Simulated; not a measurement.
# SrCd: a line through an energy map

Program: an electronic-structure code. Level of theory: DFT PBEsol, scalar-relativistic, plane waves, PAW. These are calculated values, not measurements.

## (1) The system as given

It takes space group Pm-3m (No. 221, cubic). Conventional cell: a = 3.980 Å, b = 3.980 Å, c = 3.980 Å, α = 90.00°, β = 90.00°, γ = 90.00°. Sr (site symmetry m-3m) has 8 Cd at 3.45 Å as nearest neighbours. Around Cd (site symmetry m-3m) lie 8 Sr at 3.45 Å.

Structure file:

```cif
data_structure
_symmetry_space_group_name_H-M 'Pm-3m'
_symmetry_Int_Tables_number 221
_cell_length_a 3.9798
_cell_length_b 3.9798
_cell_length_c 3.9798
_cell_angle_alpha 90.000
_cell_angle_beta 90.000
_cell_angle_gamma 90.000
_cell_volume 63.04
loop_
_atom_site_label
_atom_site_type_symbol
_atom_site_symmetry_multiplicity
_atom_site_Wyckoff_symbol
_atom_site_fract_x
_atom_site_fract_y
_atom_site_fract_z
_atom_site_occupancy
Sr1 Sr 1 b 0.50000 0.50000 0.50000 1
Cd1 Cd 1 a 0.00000 0.00000 0.00000 1
```

This cell was relaxed beforehand with the same method: volume 31.52 Å³/atom, gap on the mesh none (metal).

## (2) What is varied

The energy is mapped over a normal mode and a strain (zone-centre modes of the cell shown) (x along [1 0 0], y along [0 1 0], z along [0 0 1] of the conventional cell).

First coordinate, amplitude of mode 4 (105 cm⁻¹), largest displacement in the unstrained cell: 9 values from −0.137 Å. Second coordinate, equal normal strain along x and y: 7 values from −4.00 %.

Nothing else is relaxed (the pattern is fixed in fractional coordinates). Energies count from the relaxed high-symmetry cell. Points are written as (first, second).

The modes come from a phonon run on the reference cell, made beforehand.

Displacement patterns for an amplitude of 1 (Å):

| atom | x1 | y1 | z1 |
| --- | --- | --- | --- |
| Sr1 | 1.000 | 0.000 | 0.000 |
| Cd2 | -0.779 | 0.000 | 0.000 |

## (3) Point (−0.137 Å, −4.00 %)

Contents of input.yaml:

```yaml
crystal:
  lattice:
    - [3.8206061833, 0.0, 0.0]
    - [0.0, 3.8206061833, 0.0]
    - [0.0, 0.0, 3.9797981076]
  atoms:
    - { symbol: Sr, position: [0.4655761432, 0.5, 0.5] }
    - { symbol: Cd, position: [0.0268313407, 0.0, 0.0] }
basis:
  ecutwfc: 420
kpoints:
  mp_grid: { grid: [12, 12, 12] }
hamiltonian:
  xc: pbesol
scf:
  occupations: { method: gaussian, width: 0.15 }
output:
  forces: true
  stress: true
  eigenvalues: true
  write_density: true
  write_potential: true
  elf: true
  volumetric_format: npy
```

Launch:

```bash
$ dft run input.yaml --threads 1 --pin off --max-ram 2048MiB --backend cpu --events-out ev --progress --plain --runs-dir out
```

What time and memory should one allow on 1 thread of Intel Xeon Platinum 8488C (Sapphire Rapids), shared host?

About 26 s, with a peak of 0.65 GiB.
